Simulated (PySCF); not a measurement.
**Sn³⁺ under other conditions**

One physical setting of the base script is moved in each run, with the edits that it forces.

Computed with PySCF 2.14.0. Level: each script names its method and basis.

3 further runs of the same task are left out: 1 for a known fault of the program, 2 that didn't finish.

### Step 1. The atom

Sn³⁺: 1 atom, charge 3, spin multiplicity 2.

### Step 2. The base run

Input file input.py:

```python
from pyscf import gto, scf, mp

mol = gto.M(
    atom='Sn 0 0 0',
    basis='ano-rcc-vdzp',
    charge=3,
    spin=1,
    verbose=4,
)
mf = scf.UHF(mol)
mf = mf.sfx2c1e()
mf.kernel()
mp.MP2(mf, frozen=18).kernel()
mf.dip_moment()
print('orbital energies (hartree):', [e[max(0, n-3):n+3].round(4) for e, n in zip(mf.mo_energy, mol.nelec)])
```

Started as:

```sh
$ python input.py
```

Its log is not repeated here.

In short: E(SCF) = -6171.908011 Eh, 7 cycles, E(MP2) − E(SCF) = -0.28481 Eh, ⟨S²⟩ = 0.750.

### Step 3. Electric field 0.001 a.u.

Variant 1 changes electric field: none → 0.001 a.u.

input.py, as its differences from that of step 2:

```diff
@@ -11,2 +11,7 @@
 mf = mf.sfx2c1e()
+field = 0.001  # electric field along z, atomic units
+h = mf.get_hcore() + field*mol.intor('int1e_r')[2]
+mf.get_hcore = lambda *args: h
+e_nuc = mol.energy_nuc() - field*mol.atom_charges() @ mol.atom_coords()[:, 2]
+mf.energy_nuc = lambda *args: e_nuc
 mf.kernel()
```

Started as:

```sh
$ python input.py
```

The log of the run:

```text
PySCF version 2.14.0

[INPUT] verbose = 4
[INPUT] num. atoms = 1
[INPUT] num. electrons = 47
[INPUT] charge = 3
[INPUT] spin (= nelec alpha-beta = 2S) = 1
[INPUT] symmetry False subgroup None
[INPUT] Mole.unit = angstrom
[INPUT] Symbol           X                Y                Z      unit          X                Y                Z       unit  Magmom
[INPUT]  1 Sn     0.000000000000   0.000000000000   0.000000000000 AA    0.000000000000   0.000000000000   0.000000000000 Bohr   0.0

nuclear repulsion = 0
number of shells = 4
number of NR pGTOs = 179
number of NR cGTOs = 43
basis = ano-rcc-vdzp
ecp = {}

******** <class 'pyscf.x2c.sfx2c1e.sfX2C1eUHF'> ********
method = sfX2C1eUHF
initial guess = minao
damping factor = 0
level_shift factor = 0
DIIS = <class 'pyscf.scf.diis.CDIIS'>
diis_start_cycle = 1
diis_space = 8
diis_damp = 0
SCF conv_tol = 1e-09
SCF conv_tol_grad = None
SCF max_cycles = 50
direct_scf = True
direct_scf_tol = 1e-13
number electrons alpha = 24  beta = 23

******** <class 'pyscf.x2c.sfx2c1e.SpinFreeX2CHelper'> ********
approx = 1e
xuncontract = 1
Set gradient conv threshold to 3.16228e-05
init E= -6173.51971485195
[... the frontier-level lines of each cycle are left out ...]

cycle= 1 E= -6171.87063240841  delta_E= 1.65  |g|= 0.262  |ddm|= 1.29
cycle= 2 E= -6171.90505634882  delta_E= -0.0344  |g|= 0.0977  |ddm|= 0.223
cycle= 3 E= -6171.90779534989  delta_E= -0.00274  |g|= 0.0148  |ddm|= 0.0404
cycle= 4 E= -6171.90801420186  delta_E= -0.000219  |g|= 0.00165  |ddm|= 0.0199
cycle= 5 E= -6171.9080162154  delta_E= -2.01e-06  |g|= 0.000161  |ddm|= 0.00193
cycle= 6 E= -6171.90801622818  delta_E= -1.28e-08  |g|= 2.91e-05  |ddm|= 0.000113
cycle= 7 E= -6171.90801622892  delta_E= -7.44e-10  |g|= 1.51e-05  |ddm|= 3.81e-05
Extra cycle  E= -6171.90801622904  delta_E= -1.24e-10  |g|= 4.99e-06  |ddm|= 1.29e-05
converged SCF energy = -6171.90801622904  <S^2> = 0.75048565  2S+1 = 2.0004856

******** <class 'pyscf.mp.ump2.UMP2'> ********
nocc = (np.int64(6), np.int64(5)), nmo = (25, 25)
frozen orbitals 18
E(UMP2) = -6172.19282621238  E_corr = -0.284809983333999
E(SCS-UMP2) = -6172.15096791998  E_corr = -0.242951690938503
E_corr(same-spin) = -0.114023410456495
E_corr(oppo-spin) = -0.170786572877504
Dipole moment(X, Y, Z, Debye): -0.00000,  0.00000,  0.02886
orbital energies (hartree): [array([-2.3836, -2.3836, -1.4453, -0.8308, -0.8308, -0.8308]), array([-2.373 , -2.373 , -2.373 , -1.0408, -0.7544, -0.7544])]
```

Run time: 4.2 s. Hardware: 1 thread, shared host.

Result: E(SCF) = -6171.908016 Eh, 7 cycles, E(MP2) − E(SCF) = -0.28481 Eh, ⟨S²⟩ = 0.750.

### Step 4. Quartet

Variant 2 changes spin (2S): 1 → 3.

input.py, as its differences from that of step 2:

```diff
@@ -6,3 +6,3 @@
     charge=3,
-    spin=1,
+    spin=3,
     verbose=4,
```

Started as:

```sh
$ python input.py
```

The log of the run:

```text
PySCF version 2.14.0

[INPUT] verbose = 4
[INPUT] num. atoms = 1
[INPUT] num. electrons = 47
[INPUT] charge = 3
[INPUT] spin (= nelec alpha-beta = 2S) = 3
[INPUT] symmetry False subgroup None
[INPUT] Mole.unit = angstrom
[INPUT] Symbol           X                Y                Z      unit          X                Y                Z       unit  Magmom
[INPUT]  1 Sn     0.000000000000   0.000000000000   0.000000000000 AA    0.000000000000   0.000000000000   0.000000000000 Bohr   0.0

nuclear repulsion = 0
number of shells = 4
number of NR pGTOs = 179
number of NR cGTOs = 43
basis = ano-rcc-vdzp
ecp = {}

******** <class 'pyscf.x2c.sfx2c1e.sfX2C1eUHF'> ********
method = sfX2C1eUHF
initial guess = minao
damping factor = 0
level_shift factor = 0
DIIS = <class 'pyscf.scf.diis.CDIIS'>
diis_start_cycle = 1
diis_space = 8
diis_damp = 0
SCF conv_tol = 1e-09
SCF conv_tol_grad = None
SCF max_cycles = 50
direct_scf = True
direct_scf_tol = 1e-13
number electrons alpha = 25  beta = 22

******** <class 'pyscf.x2c.sfx2c1e.SpinFreeX2CHelper'> ********
approx = 1e
xuncontract = 1
Set gradient conv threshold to 3.16228e-05
init E= -6173.51971485195

[... the frontier-level lines of each cycle are left out ...]

cycle= 1 E= -6170.54287806216  delta_E= 2.98  |g|= 0.768  |ddm|= 1.73

cycle= 2 E= -6170.84133088177  delta_E= -0.298  |g|= 0.218  |ddm|= 0.687

cycle= 3 E= -6170.85710592  delta_E= -0.0158  |g|= 0.038  |ddm|= 0.112

cycle= 4 E= -6170.85961170696  delta_E= -0.00251  |g|= 0.0169  |ddm|= 0.0794

cycle= 5 E= -6170.86076890977  delta_E= -0.00116  |g|= 0.0156  |ddm|= 0.0584

cycle= 6 E= -6170.86352669031  delta_E= -0.00276  |g|= 0.0134  |ddm|= 0.154

cycle= 7 E= -6170.86763516301  delta_E= -0.00411  |g|= 0.0101  |ddm|= 0.338

cycle= 8 E= -6170.86710377373  delta_E= 0.000531  |g|= 0.00843  |ddm|= 0.0757

cycle= 9 E= -6170.86837778366  delta_E= -0.00127  |g|= 0.0067  |ddm|= 0.151

cycle= 10 E= -6170.86848202223  delta_E= -0.000104  |g|= 0.00722  |ddm|= 0.0144

cycle= 11 E= -6170.86814752357  delta_E= 0.000334  |g|= 0.00606  |ddm|= 0.0561

cycle= 12 E= -6170.86684008521  delta_E= 0.00131  |g|= 0.00507  |ddm|= 0.21

cycle= 13 E= -6170.8667712334  delta_E= 6.89e-05  |g|= 0.00451  |ddm|= 0.0194

cycle= 14 E= -6170.86653274075  delta_E= 0.000238  |g|= 0.00339  |ddm|= 0.0833

cycle= 15 E= -6170.86655465648  delta_E= -2.19e-05  |g|= 0.00328  |ddm|= 0.0226

cycle= 16 E= -6170.86652564369  delta_E= 2.9e-05  |g|= 0.00213  |ddm|= 0.0602

cycle= 17 E= -6170.86653681021  delta_E= -1.12e-05  |g|= 0.000794  |ddm|= 0.0597

cycle= 18 E= -6170.86653630509  delta_E= 5.05e-07  |g|= 0.000657  |ddm|= 0.0176

cycle= 19 E= -6170.86653660876  delta_E= -3.04e-07  |g|= 0.000445  |ddm|= 0.00702

cycle= 20 E= -6170.86653661312  delta_E= -4.36e-09  |g|= 0.000144  |ddm|= 0.0039

cycle= 21 E= -6170.86653661875  delta_E= -5.63e-09  |g|= 1.54e-05  |ddm|= 0.000517

cycle= 22 E= -6170.86653661926  delta_E= -5.15e-10  |g|= 8.96e-06  |ddm|= 0.000169

Extra cycle  E= -6170.86653661947  delta_E= -2.04e-10  |g|= 7.24e-06  |ddm|= 2.23e-05
converged SCF energy = -6170.86653661947  <S^2> = 3.7518063  2S+1 = 4.0009031

******** <class 'pyscf.mp.ump2.UMP2'> ********
nocc = (np.int64(7), np.int64(4)), nmo = (25, 25)
frozen orbitals 18
E(UMP2) = -6171.09642928036  E_corr = -0.229892660897166
E(SCS-UMP2) = -6171.05945253041  E_corr = -0.192915910942915
E_corr(same-spin) = -0.0957176332311732
E_corr(oppo-spin) = -0.134175027665993
Dipole moment(X, Y, Z, Debye): -0.00000, -0.00000,  0.00000
orbital energies (hartree): [array([-2.6525, -1.6322, -1.258 , -0.928 , -0.9061, -0.3449]), array([-2.6175, -2.5946, -2.5889, -1.7887, -1.1078, -0.8156])]
```

It took 4.2 s on 1 thread, shared host.

This run: E(SCF) = -6170.866537 Eh (+28.3399 eV from the base), E(MP2) − E(SCF) = -0.22989 Eh, ⟨S²⟩ = 3.752.

This is not the lowest spin state: the same input with spin=1 ends 28.34 eV lower.

### Step 5. Charge +4 (singlet)

Variant 3 changes charge: 3 → 4; spin (2S): 1 → 0.

input.py, as its differences from that of step 2:

```diff
@@ -5,4 +5,4 @@
     basis='ano-rcc-vdzp',
-    charge=3,
-    spin=1,
+    charge=4,
+    spin=0,
     verbose=4,
```

Started as:

```sh
$ python input.py
```

The log of the run:

```text
PySCF version 2.14.0

[INPUT] verbose = 4
[INPUT] num. atoms = 1
[INPUT] num. electrons = 46
[INPUT] charge = 4
[INPUT] spin (= nelec alpha-beta = 2S) = 0
[INPUT] symmetry False subgroup None
[INPUT] Mole.unit = angstrom
[INPUT] Symbol           X                Y                Z      unit          X                Y                Z       unit  Magmom
[INPUT]  1 Sn     0.000000000000   0.000000000000   0.000000000000 AA    0.000000000000   0.000000000000   0.000000000000 Bohr   0.0

nuclear repulsion = 0
number of shells = 4
number of NR pGTOs = 179
number of NR cGTOs = 43
basis = ano-rcc-vdzp
ecp = {}

******** <class 'pyscf.x2c.sfx2c1e.sfX2C1eUHF'> ********
method = sfX2C1eUHF
initial guess = minao
damping factor = 0
level_shift factor = 0
DIIS = <class 'pyscf.scf.diis.CDIIS'>
diis_start_cycle = 1
diis_space = 8
diis_damp = 0
SCF conv_tol = 1e-09
SCF conv_tol_grad = None
SCF max_cycles = 50
direct_scf = True
direct_scf_tol = 1e-13
number electrons alpha = 23  beta = 23

******** <class 'pyscf.x2c.sfx2c1e.SpinFreeX2CHelper'> ********
approx = 1e
xuncontract = 1
Set gradient conv threshold to 3.16228e-05
init E= -6173.51971485195
[... the frontier-level lines of each cycle are left out ...]
cycle= 1 E= -6170.43896770422  delta_E= 3.08  |g|= 0.31  |ddm|= 1.63
cycle= 2 E= -6170.46626599386  delta_E= -0.0273  |g|= 0.0974  |ddm|= 0.169
cycle= 3 E= -6170.46823122332  delta_E= -0.00197  |g|= 0.00492  |ddm|= 0.0316
cycle= 4 E= -6170.46823582487  delta_E= -4.6e-06  |g|= 0.000239  |ddm|= 0.0013
cycle= 5 E= -6170.46823584029  delta_E= -1.54e-08  |g|= 6.37e-06  |ddm|= 9.65e-05
cycle= 6 E= -6170.4682358403  delta_E= -8.19e-12  |g|= 1.26e-07  |ddm|= 1.97e-06
Extra cycle  E= -6170.4682358403  delta_E= 2.73e-12  |g|= 1.64e-08  |ddm|= 3.81e-08
converged SCF energy = -6170.4682358403  <S^2> = -3.5527137e-15  2S+1 = 1

******** <class 'pyscf.mp.ump2.UMP2'> ********
nocc = (np.int64(5), np.int64(5)), nmo = (25, 25)
frozen orbitals 18
E(UMP2) = -6170.7150406084  E_corr = -0.246804768107637
E(SCS-UMP2) = -6170.67958879837  E_corr = -0.211352958079468
E_corr(same-spin) = -0.0978608811342648
E_corr(oppo-spin) = -0.148943886973372
Dipole moment(X, Y, Z, Debye): -0.00000, -0.00000,  0.00000
orbital energies (hartree): [array([-2.8415, -2.8415, -2.8415, -1.4345, -1.1119, -1.1119]), array([-2.8415, -2.8415, -2.8415, -1.4345, -1.1119, -1.1119])]
```

It took 4.1 s on 1 thread, shared host.

This run: E(SCF) = -6170.468236 Eh (+39.1783 eV from the base), 6 cycles, E(MP2) − E(SCF) = -0.24680 Eh.

### Step 6. Comparison

```
                      run  E(SCF) (hartree)  from base (eV)  cycles  gap, α spin (eV)                           after the SCF
                     base      -6171.908011               0       7             16.72  MP2 correlation -7.750 eV, core frozen
electric field 0.001 a.u.      -6171.908016  not comparable       7             16.72  MP2 correlation -7.750 eV, core frozen
                  quartet      -6170.866537        +28.3399      22              8.98  MP2 correlation -6.256 eV, core frozen
      charge +4 (singlet)      -6170.468236        +39.1783       6             38.29  MP2 correlation -6.716 eV, core frozen
```

What this shows: The quartet solution found lies 28.34 eV above the base doublet at this geometry and level. At the SCF level, going to the singlet with one electron fewer costs 39.18 eV at fixed geometry.
